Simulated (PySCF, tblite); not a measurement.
# C₅H₇BClN: geometry, infrared bands and NMR shifts

What infrared bands and NMR shifts should C₅H₇BClN (`Cn1cccc1BCl`) show?

Programs: tblite 0.8.0 and PySCF 2.14.0, with density-fitted response routines of our own. Each step states its level of theory. These are calculated values for one molecule in the gas phase, unless marked as measured. Atoms are numbered from 0 throughout.

## 1. The starting structure

15 atoms, charge 0, multiplicity 1; geometry from: force field or distance geometry start.

Bonds of the start (Å): C0–N1 1.44, N1–C2 1.38, C2–C3 1.39, C3–C4 1.38, C4–C5 1.39, C5–B6 1.57, B6–Cl7 1.84, C5–N1 1.34, C0–H8 1.10, C0–H9 1.11, C0–H10 1.12, C2–H11 1.09, C3–H12 1.09, C4–H13 1.07, B6–H14 1.20.

## 2. Geometry optimisation with GFN2-xTB

What the job is given:

```
{"job": {"kind": "relax", "xc": "GFN2-xTB", "basis": "xTB"}, "charge": 0, "multiplicity": 1}
C     -1.647100    -0.857600     0.047400
N     -0.257900    -0.480400     0.016400
C      0.781500    -1.389200     0.031400
C      1.979200    -0.693700    -0.005100
C      1.684300     0.650600    -0.006500
C      0.296100     0.735300    -0.001700
B     -0.511200     2.085600    -0.014000
Cl    -1.771700     2.355500    -1.325700
H     -2.235000    -0.367700    -0.736900
H     -2.103400    -0.644700     1.041700
H     -1.693500    -1.968900    -0.075300
H      0.686300    -2.477400     0.047400
H      2.970400    -1.157200     0.008900
H      2.377600     1.463400    -0.037100
H     -0.559800     2.754300     0.987100
```

The run is started by

```console
> OMP_NUM_THREADS=1 python probes_run.py task.json out
```

The driver reads the jobs from task.json and runs them one after another.

The program printed:

```text
step      E/eV     max force
  0    -625.71783    2.944
  1    -625.92687    1.374
  2    -626.01703    0.851
  3    -626.08014    0.715
  4    -626.09950    0.581
  5    -626.12184    0.386
  6    -626.13074    0.268
  7    -626.14172    0.365
  8    -626.14880    0.340
  9    -626.15691    0.243
 10    -626.16496    0.207
 11    -626.17306    0.268
 12    -626.18169    0.294
 13    -626.19321    0.348
 14    -626.21017    0.408
 15    -626.23464    0.547
 16    -626.26467    0.552
 17    -626.29642    0.417
 18    -626.32020    0.401
 19    -626.33114    0.338
 20    -626.34141    0.336
 21    -626.34880    0.261
 22    -626.36040    0.256
 23    -626.36871    0.266
 24    -626.37894    0.190
 25    -626.38459    0.214
 26    -626.38909    0.175
 27    -626.39458    0.203
 28    -626.39900    0.158
 29    -626.40129    0.120
 30    -626.40243    0.151
 31    -626.40397    0.093
 32    -626.40669    0.105
 33    -626.40909    0.103
 34    -626.41234    0.127
 35    -626.41540    0.156
 36    -626.41928    0.145
 37    -626.42362    0.142
 38    -626.42771    0.130
 39    -626.43091    0.143
 40    -626.43359    0.165
 41    -626.43593    0.134
 42    -626.43783    0.125
 43    -626.43911    0.116
 44    -626.44032    0.116
 45    -626.44180    0.100
 46    -626.44414    0.103
 47    -626.44571    0.091
 48    -626.44715    0.082
 49    -626.44837    0.094
 50    -626.44976    0.102
 51    -626.45100    0.085
 52    -626.45189    0.060
 53    -626.45244    0.047
 54    -626.45284    0.052
 55    -626.45317    0.042
 56    -626.45343    0.045
 57    -626.45364    0.037
 58    -626.45385    0.028
 59    -626.45404    0.027
 60    -626.45418    0.025
 61    -626.45425    0.024
 62    -626.45429    0.021
 63    -626.45435    0.016
 64    -626.45442    0.019
 65    -626.45450    0.022
 66    -626.45456    0.019
 67    -626.45461    0.016
 68    -626.45464    0.013
 69    -626.45466    0.011
 70    -626.45468    0.013
 71    -626.45471    0.012
 72    -626.45474    0.014
 73    -626.45478    0.015
 74    -626.45481    0.013
 75    -626.45483    0.012
 76    -626.45486    0.012
 77    -626.45489    0.017
 78    -626.45493    0.020
 79    -626.45498    0.023
 80    -626.45504    0.023
 81    -626.45512    0.021
 82    -626.45522    0.023
 83    -626.45531    0.022
 84    -626.45540    0.019
 85    -626.45548    0.018
 86    -626.45557    0.020
 87    -626.45563    0.020
 88    -626.45568    0.018
 89    -626.45572    0.012
 90    -626.45575    0.008
```

Relaxation path: (not every step is listed)

```
step  energy from step 0 (eV)  largest force (eV/Å)
   0                   0.0000                2.9443
   1                  -0.2090                1.3741
   2                  -0.2992                0.8513
   3                  -0.3623                0.7153
   4                  -0.3817                0.5815
   5                  -0.4040                0.3855
   6                  -0.4129                0.2682
   7                  -0.4239                0.3645
   8                  -0.4310                0.3396
  15                  -0.5168                0.5465
  22                  -0.6426                0.2560
  29                  -0.6835                0.1204
  36                  -0.7014                0.1446
  43                  -0.7213                0.1160
  50                  -0.7319                0.1017
  57                  -0.7358                0.0372
  64                  -0.7366                0.0193
  71                  -0.7369                0.0122
  78                  -0.7371                0.0198
  85                  -0.7376                0.0185
  86                  -0.7377                0.0198
  87                  -0.7378                0.0204
  88                  -0.7378                0.0179
  89                  -0.7379                0.0124
  90                  -0.7379                0.0079
```

Distances of close pairs at the start and the end, largest changes first:

```
  bond  before (Å)  after (Å)  change (Å)
B6–Cl7       1.839      1.717      -0.122
 C5–B6       1.573      1.514      -0.059
 N1–C5       1.336      1.380      +0.044
 N1–C2       1.381      1.342      -0.039
B6–H14       1.205      1.174      -0.031
C0–H10       1.119      1.089      -0.030
 C0–H9       1.115      1.091      -0.023
C3–H12       1.094      1.072      -0.022
```

The next job starts from the end point, and lists it.

## 3. Infrared spectrum with GFN2-xTB

What the job is given:

```
{"job": {"kind": "ir", "xc": "GFN2-xTB", "basis": "xTB"}, "charge": 0, "multiplicity": 1}
C     -1.620244    -0.920511    -0.105105
N     -0.240366    -0.533367    -0.020029
C      0.785724    -1.396931     0.030593
C      1.972205    -0.695376     0.105768
C      1.633449     0.651910     0.098840
C      0.238804     0.760372     0.020014
B     -0.528396     2.065574    -0.009114
Cl    -2.240556     2.156566    -0.107276
H     -2.077761    -0.518379    -1.010464
H     -2.181302    -0.543859     0.751887
H     -1.686810    -2.007719    -0.124973
H      0.623898    -2.458374     0.008865
H      2.955132    -1.119457     0.159345
H      2.307997     1.483957     0.142957
H      0.053812     3.083585     0.036778
```

The program printed:

```text
mode    cm-1     km/mol
  1      69.4      0.69
  2     144.6      0.43
  3     157.5      2.58
  4     221.2      0.19
  5     242.9      2.18
  6     287.2      0.32
  7     387.6      0.75
  8     570.8      0.00
  9     611.8      2.17
 10     660.1     16.15
 11     691.3     16.89
 12     709.8     52.73
 13     784.7     14.49
 14     794.1     43.09
 15     821.9      1.54
 16     849.6      0.25
 17     862.8      1.44
 18    1028.8      5.10
 19    1060.0     39.47
 20    1075.2     41.53
 21    1100.9      0.01
 22    1104.7     51.13
 23    1182.1      0.34
 24    1215.7     53.52
 25    1358.1     76.41
 26    1383.9     54.25
 27    1410.2    148.27
 28    1416.3     20.65
 29    1456.0     15.42
 30    1462.7     88.74
 31    1481.9      4.78
 32    1525.2     81.95
 33    2609.8     98.87
 34    2989.1     11.80
 35    3006.6     17.63
 36    3024.6     19.92
 37    3143.8     15.73
 38    3164.3     22.94
 39    3175.6     37.33
```

Which atoms move in the most intense modes:

```
cm⁻¹  km/mol                                atoms
 710    52.7           H14 53 %, B6 30 %, C5 12 %
1216    53.5  H12 19 %, N1 16 %, C4 15 %, B6 15 %
1358    76.4   C5 28 %, C2 16 %, C3 14 %, C4 13 %
1384    54.2            N1 38 %, C5 29 %, C4 11 %
1410   148.3   C3 28 %, C4 17 %, C5 16 %, C2 11 %
1463    88.7   N1 19 %, H8 15 %, H9 15 %, C5 12 %
1525    82.0   C2 35 %, C4 17 %, N1 14 %, C3 13 %
2610    98.9                             H14 92 %
```

## 4. Shielding tensors: PBE0/pcSseg-1

Settings changed since step 3:

```diff
@@ -1,2 +1,2 @@
-{"job": {"kind": "ir", "xc": "GFN2-xTB", "basis": "xTB"}, "charge": 0, "multiplicity": 1}
+{"job": {"kind": "nmr", "xc": "PBE0", "basis": "pcSseg-1"}, "charge": 0, "multiplicity": 1}
 C     -1.620244    -0.920511    -0.105105
```

Level: GIAO PBE0/pcSseg-1 NMR shielding, non-relativistic, gas phase.

The program printed:

```text
coarse grid: 13544 points
cycle   1  E = -733.9655419688  dE =  1.407e+00  |g| = 3.940e-01  |ddm| = 3.583e+00
cycle   2  E = -733.9358367020  dE =  2.971e-02  |g| = 5.471e-01  |ddm| = 8.760e-01
cycle   3  E = -734.0054837200  dE = -6.965e-02  |g| = 1.058e-01  |ddm| = 5.253e-01
cycle   4  E = -734.0079980950  dE = -2.514e-03  |g| = 3.348e-02  |ddm| = 1.224e-01
cycle   5  E = -734.0082365315  dE = -2.384e-04  |g| = 1.088e-02  |ddm| = 3.750e-02
cycle   6  E = -734.0082629911  dE = -2.646e-05  |g| = 2.920e-03  |ddm| = 1.128e-02
cycle   7  E = -734.0082645715  dE = -1.580e-06  |g| = 1.295e-03  |ddm| = 3.738e-03
final grid: 127592 points
cycle   8  E = -734.0503145416  dE = -4.156e-05  |g| = 7.999e-03  |ddm| = 3.682e-02
cycle   9  E = -734.0503071501  dE =  7.392e-06  |g| = 9.431e-03  |ddm| = 1.615e-02
cycle  10  E = -734.0503302386  dE = -2.309e-05  |g| = 1.698e-03  |ddm| = 9.728e-03
cycle  11  E = -734.0503309694  dE = -7.308e-07  |g| = 4.115e-04  |ddm| = 1.938e-03
cycle  12  E = -734.0503310095  dE = -4.005e-08  |g| = 1.032e-04  |ddm| = 4.601e-04
cycle  13  E = -734.0503310118  dE = -2.342e-09  |g| = 2.979e-05  |ddm| = 1.102e-04
cycle  14  E = -734.0503310120  dE = -1.885e-10  |g| = 9.904e-06  |ddm| = 3.079e-05
converged SCF energy = -734.0503310120

GIAO shielding tensors (ppm)
atom      isotropic    diamagn.    paramagn.     s11        s22        s33       span
  0 C      146.095     244.142     -98.047    130.379    132.327    175.579     45.199
  1 N       77.128     332.350    -255.222    -28.056     81.182    178.258    206.315
  2 C       48.784     252.735    -203.952    -26.256     55.948    116.660    142.916
  3 C       71.661     256.357    -184.696     -6.922     58.576    163.328    170.250
  4 C       45.124     255.046    -209.922    -43.358     27.063    151.666    195.024
  5 C       44.341     252.458    -208.116    -31.933     23.366    141.591    173.524
  6 B       51.842     191.594    -139.752     19.721     28.344    107.460     87.740
  7 Cl     744.471    1148.718    -404.248    480.815    658.952   1093.644    612.829
  8 H       27.266      29.227      -1.961     21.968     27.602     32.228     10.259
  9 H       27.276      29.212      -1.936     22.000     27.574     32.255     10.254
 10 H       28.063      29.134      -1.072     22.717     28.171     33.300     10.583
 11 H       24.825      31.520      -6.695     21.754     25.240     27.483      5.729
 12 H       25.271      31.513      -6.242     22.874     25.899     27.041      4.167
 13 H       24.366      32.182      -7.816     22.254     24.387     26.458      4.204
 14 H       25.406      28.682      -3.276     22.309     24.901     29.007      6.698
```

Run time: 24 s. Hardware: 1 thread of Arm Neoverse V2, shared host; peak memory 0.81 GiB.

The references, computed at this level on geometries of the same kind, shield at (ppm): 1H TMS 31.72, 13C TMS 186.9, 15N NH3 267.7, 11B BF3·OEt2 100.1, 35Cl HCl 950. Their shielding less the atom's gives the shift. The references are single molecules in the gas phase, so shifts against H2O, NH3, PH3, H3PO4 or CFCl3 are not on the usual liquid scales and can be off by tens of ppm. Atoms listed in one row are averaged.

```
      atoms                                          environment  σ (ppm)  δ (ppm)  δ scaled to CDCl3
         C5  substituted aromatic carbon next to a ring nitrogen     44.3    142.6              137.2
         C4                                          aromatic CH     45.1    141.8              136.5
         C2                  aromatic CH next to a ring nitrogen     48.8    138.1              132.9
         C3                                          aromatic CH     71.7    115.3              110.6
         C0                            methyl carbon bonded to N    146.1     40.8               37.9
        H13                           hydrogen on an aromatic CH    24.37     7.35               7.04
        H11   hydrogen on an aromatic CH next to a ring nitrogen    24.83     6.89               6.60
        H12                           hydrogen on an aromatic CH    25.27     6.45               6.18
        H14                  hydrogen on a boron bonded to C, Cl    25.41     6.31                  –
H8, H9, H10              hydrogen on a methyl carbon bonded to N    27.54     4.18               4.05
         N1                           pyrrole-type ring nitrogen     77.1    190.6                  –
         B6                             boron bonded to C, Cl, H     51.8     48.2                  –
        Cl7                                 chlorine bonded to B      744      205                  –
```

The scaled column applies a straight-line fit of computed shieldings to shifts measured in CDCl3, with any fitted terms for Cl, Br or S neighbours (root-mean-square error 0.16 ppm for H, 1.9 ppm for C).

The run also stored atomic charges by several schemes (e):

```
atoms  Mulliken    IAO  Hirshfeld  ESP fit
   C0     -0.04  -0.31      -0.06    -0.39
   N1     -0.63  -0.03       0.01     0.27
   C2      0.18  -0.07      -0.01    -0.30
   C3     -0.15  -0.23      -0.10    -0.17
   C4     -0.15  -0.15      -0.06    -0.33
   C5      0.04  -0.11      -0.08    -0.03
   B6      0.31   0.00       0.09     0.13
  Cl7     -0.24  -0.07      -0.06    -0.16
```

Mayer bond orders: C0–N1 0.92, N1–C2 1.24, C2–C3 1.41, C3–C4 1.45, C4–C5 1.37, C5–B6 1.15, B6–Cl7 1.07, C5–N1 1.03.

Ring of atoms N1, C2, C3, C4, C5: NICS(0) -11.7, NICS(1) -10.8, NICS(1)zz -27.6 ppm (means of both faces).

## 5. What came out

| quantity | value |
| --- | --- |
| strongest single infrared mode (GFN2-xTB) | 1410 cm⁻¹, 148 km/mol |
| zero-point energy (GFN2-xTB) | 70.4 kcal/mol |
| 13C shifts against TMS (PBE0/pcSseg-1) | 142.6, 141.8, 138.1, 115.3, 40.8 ppm |
| 1H shifts against TMS (PBE0/pcSseg-1, means over atoms taken as alike) | 7.35, 6.89, 6.45, 6.31, 4.18 ppm |
| 15N shifts against NH3 (PBE0/pcSseg-1) | 190.6 ppm |
| 11B shifts against BF3·OEt2 (PBE0/pcSseg-1) | 48.2 ppm |
| 35Cl shifts against HCl (PBE0/pcSseg-1) | 205 ppm |

In words: Relaxing lowered the energy by 0.738 eV in 90 steps; the close pair that moved most is B6–Cl7, from 1.839 to 1.717 Å. All 39 modes are real, so the xTB geometry is a minimum. The strongest single mode, at 1410 cm⁻¹, is carried by C3, C4, C5, C2. Unscaled tight-binding wavenumbers are off by several per cent, some by more. Its intensities can rank the bands wrongly. At PBE0/pcSseg-1: The widest tensor belongs to Cl7: span 613 ppm, with a paramagnetic part of -404 ppm. NICS(1)zz of -28 ppm above the planar ring from N1 marks a diatropic (aromatic) ring current.
